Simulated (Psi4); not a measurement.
# wB97X/cc-pVDZ run of AlCNClOF (SMILES O=C=[N][Al]([F])[Cl])

What is the vertical singlet–triplet gap of AlCNClOF at wB97X/cc-pVDZ? Input form: a Python script.

The results are computed with Psi4 1.11.

1 further run of the same task is left out (set aside as unsound or not needed). Runs told in other sessions of the task aren't counted.

## Step 1: The system as given

AlCNClOF: 6 atoms, total charge 0, spin state singlet. SMILES: `O=C=[N][Al]([F])[Cl]`. The coordinates come from a PBE0-D4/def2-TZVP relaxation. This is one conformer, not always the lowest.

Bond lengths: O1–C2 1.162 Å, C2–N3 1.197 Å, N3–Al4 1.741 Å, Al4–F5 1.632 Å, Al4–Cl6 2.064 Å. Angles: O1–C2–N3 179.5°, C2–N3–Al4 174.7°, N3–Al4–F5 119.2°, N3–Al4–Cl6 121.4°, F5–Al4–Cl6 119.4°.

## Step 2: A single-point energy at wB97X/cc-pVDZ

The input, calclfno.xyz:

```xyz
6
CAlClFNO
O     -1.726000    -0.301300     2.353900
C     -1.034500    -0.244700     1.421600
N     -0.321400    -0.196300     0.461800
Al     0.694800     0.033100    -0.933400
F      1.379200    -1.268200    -1.642400
Cl     1.050000     1.913400    -1.707800
```

The input, calc.py:

```python
import psi4

psi4.set_memory(2200000000)
psi4.set_num_threads(1)
psi4.set_output_file('calclfno.out', False)

with open('calclfno.xyz') as f:
    atoms = ''.join(f.readlines()[2:])
molecule = psi4.geometry('0 1\n' + atoms + 'symmetry c1\nno_reorient\nno_com')

psi4.set_options({
    'basis': 'cc-pVDZ',
    'puream': True,
    'e_convergence': 1e-09,
    'd_convergence': 1e-08,
    'scf_type': 'pk',
    'dft_radial_points': 99,
    'dft_spherical_points': 590,
})

energy_value, wavefunction = psi4.energy("wb97x", return_wfn=True)
psi4.oeprop(wavefunction, "WIBERG_LOWDIN_INDICES", "MAYER_INDICES", "LOWDIN_CHARGES")
print(f'wb97x energy: {energy_value:.10f} Eh')
```

Command:

```
$ python calc.py
```

calclfno.out:

```text
[...]
  Running in c1 symmetry.
[...]
  Nuclear repulsion =  298.716656571062970
[...]
  Multiplicity = 1
[...]
  Nalpha       = 30
  Nbeta        = 30
[...]
    Number of basis functions: 92
[...]
   @RKS iter   1:  -970.47002078550520   -8.61020e-01   8.37076e-03 DIIS/ADIIS
[...]
   @RKS iter  13:  -970.69403406800814   -3.63798e-12   3.53605e-09 DIIS
[...]
    Orbital Energies [Eh]
    ---------------------
    Doubly Occupied:
       1A   -101.519863     2A    -56.163990     3A    -24.745415
       4A    -19.270215     5A    -14.428500     6A    -10.430232
       7A     -9.559408     8A     -7.317593     9A     -7.312871
      10A     -7.312049    11A     -4.341054    12A     -2.893666
      13A     -2.890005    14A     -2.889058    15A     -1.295794
      16A     -1.250775    17A     -1.071748    18A     -0.963414
      19A     -0.695829    20A     -0.625675    21A     -0.593595
      22A     -0.593255    23A     -0.583733    24A     -0.543519
      25A     -0.540978    26A     -0.511387    27A     -0.461093
      28A     -0.456528    29A     -0.422973    30A     -0.416481
[...]
  @RKS Final Energy:  -970.69403406800814
   => Energetics <=
    Nuclear Repulsion Energy =            298.7166565710629698
    One-Electron Energy =               -1935.1218800441263284
    Two-Electron Energy =                 724.0213090678646495
    DFT Exchange-Correlation Energy =     -58.3101196628093419
    Empirical Dispersion Energy =           0.0000000000000000
    VV10 Nonlocal Energy =                  0.0000000000000000
    Total Energy =                       -970.6940340680081363
[...]
 Multipole Moments:
 ------------------------------------------------------------------------------------
     Multipole            Electronic (a.u.)      Nuclear  (a.u.)        Total (a.u.)
 ------------------------------------------------------------------------------------
 L = 1.  Multiply by 2.5417464519 to convert [e a0] to [Debye]
 Dipole X            :        -32.1307734           32.1827918            0.0520184
 Dipole Y            :        -30.6575283           30.7866621            0.1291339
 Dipole Z            :         47.8252802          -47.9140059           -0.0887257
 Magnitude           :                                                    0.1650870
[...]
```

The script printed:

```text
wb97x energy: -970.6940340680 Eh
```

Run time: 43 s. Hardware: 1 thread of Intel Xeon Platinum 8259CL at 2.50GHz (Skylake/Cascade Lake), shared host; peak memory 1.2 GiB.

## Step 3: The triplet at the same level

The input, run.py:

```python
import psi4

psi4.set_memory(2200000000)
psi4.set_num_threads(1)
psi4.core.set_output_file('output.dat', False)

mol = psi4.geometry("""
0 3
O     -1.726000    -0.301300     2.353900
C     -1.034500    -0.244700     1.421600
N     -0.321400    -0.196300     0.461800
Al     0.694800     0.033100    -0.933400
F      1.379200    -1.268200    -1.642400
Cl     1.050000     1.913400    -1.707800
symmetry c1
no_reorient
no_com
""")

psi4.set_options({
    'basis': 'cc-pVDZ',
    'reference': 'uks',
    'puream': True,
    'e_convergence': 1e-09,
    'd_convergence': 1e-08,
    'scf_type': 'pk',
    'dft_radial_points': 99,
    'dft_spherical_points': 590,
    'maxiter': 100,
})

energy_value, wavefunction = psi4.energy('wb97x', molecule=mol, return_wfn=True)
psi4.oeprop(wavefunction, 'WIBERG_LOWDIN_INDICES', 'MULLIKEN_CHARGES', 'LOWDIN_CHARGES')
print(f'total energy {energy_value:.8f} hartree = {energy_value * 27.211386:.5f} eV')
```

Command:

```
$ python run.py
```

output.dat, cut to the lines that bear on the results:

```text
[...]
  Running in c1 symmetry.
[...]
  Nuclear repulsion =  298.716656571062970
[...]
  Multiplicity = 3
[...]
  Nalpha       = 31
  Nbeta        = 29
[...]
    Number of basis functions: 92
[...]
   @UKS iter   1:  -970.09865508199778   -4.89655e-01   8.59691e-03 DIIS/ADIIS
[...]
   @UKS iter  29:  -970.44694835492760    1.58025e-11   7.75185e-09 DIIS
[...]
   @S^2 Observed:                2.025908505E+00
[...]
  @UKS Final Energy:  -970.44694835492760
   => Energetics <=
    Nuclear Repulsion Energy =            298.7166565710629698
    One-Electron Energy =               -1934.6886261902238857
    Two-Electron Energy =                 723.8142981392601314
    DFT Exchange-Correlation Energy =     -58.2892768750267010
    Empirical Dispersion Energy =           0.0000000000000000
    VV10 Nonlocal Energy =                  0.0000000000000000
    Total Energy =                       -970.4469483549275992
  UHF NO Occupations:
  HONO-2 :   29  A 1.9903650
  HONO-1 :   30  A 1.0000000
[...]
 Multipole Moments:
 ------------------------------------------------------------------------------------
     Multipole            Electronic (a.u.)      Nuclear  (a.u.)        Total (a.u.)
 ------------------------------------------------------------------------------------
 L = 1.  Multiply by 2.5417464519 to convert [e a0] to [Debye]
 Dipole X            :        -32.8358951           32.1827918           -0.6531032
 Dipole Y            :        -30.8627278           30.7866621           -0.0760657
 Dipole Z            :         48.7983869          -47.9140059            0.8843810
 Magnitude           :                                                    1.1020252
[...]
  Mulliken Charges: (a.u.)
   Center  Symbol    Alpha    Beta     Spin     Total
       1     O     4.28778  3.73459  0.55318 -0.02237
       2     C     3.05710  2.80052  0.25658  0.14238
       3     N     3.88443  3.20525  0.67918 -0.08969
       4    AL     6.46400  6.00560  0.45839  0.53040
       5     F     4.70117  4.67667  0.02450 -0.37784
       6    CL     8.60552  8.57736  0.02816 -0.18288
   Total alpha = 31.00000, Total beta = 29.00000, Total charge =  0.00000
  Lowdin Charges: (a.u.)
   Center  Symbol    Alpha    Beta     Spin     Total
[...]
```

The script printed:

```text
total energy -970.44694835 hartree = -26407.20650 eV
```

Run time: 73 s. Hardware: 1 thread of Intel Xeon Platinum 8259CL at 2.50GHz (Skylake/Cascade Lake), shared host; peak memory 1.2 GiB.

## Step 4: What came out

Level: wB97X/cc-pVDZ.

```
                                        quantity          value
                           singlet: total energy  -970.69403 Eh
                          singlet: dipole moment         0.42 D
                            singlet: HOMO energy      -11.33 eV
                            singlet: LUMO energy        1.07 eV
                          singlet: HOMO–LUMO gap       12.40 eV
                           triplet: total energy  -970.44695 Eh
                          triplet: dipole moment         2.80 D
     triplet: HOMO energy (highest over α and β)       -4.80 eV
                                   triplet: ⟨S²⟩          2.026
vertical energy of the triplet above the singlet       6.724 eV
```

**Reading.** At this shape the triplet lies 6.72 eV (155 kcal/mol) above the singlet. With no_com the log's rotational constants are taken about the origin, not the centre of mass, so they aren't the molecule's. Mulliken charges (triplet) run from -0.38 on F5 to +0.53 on Al4.
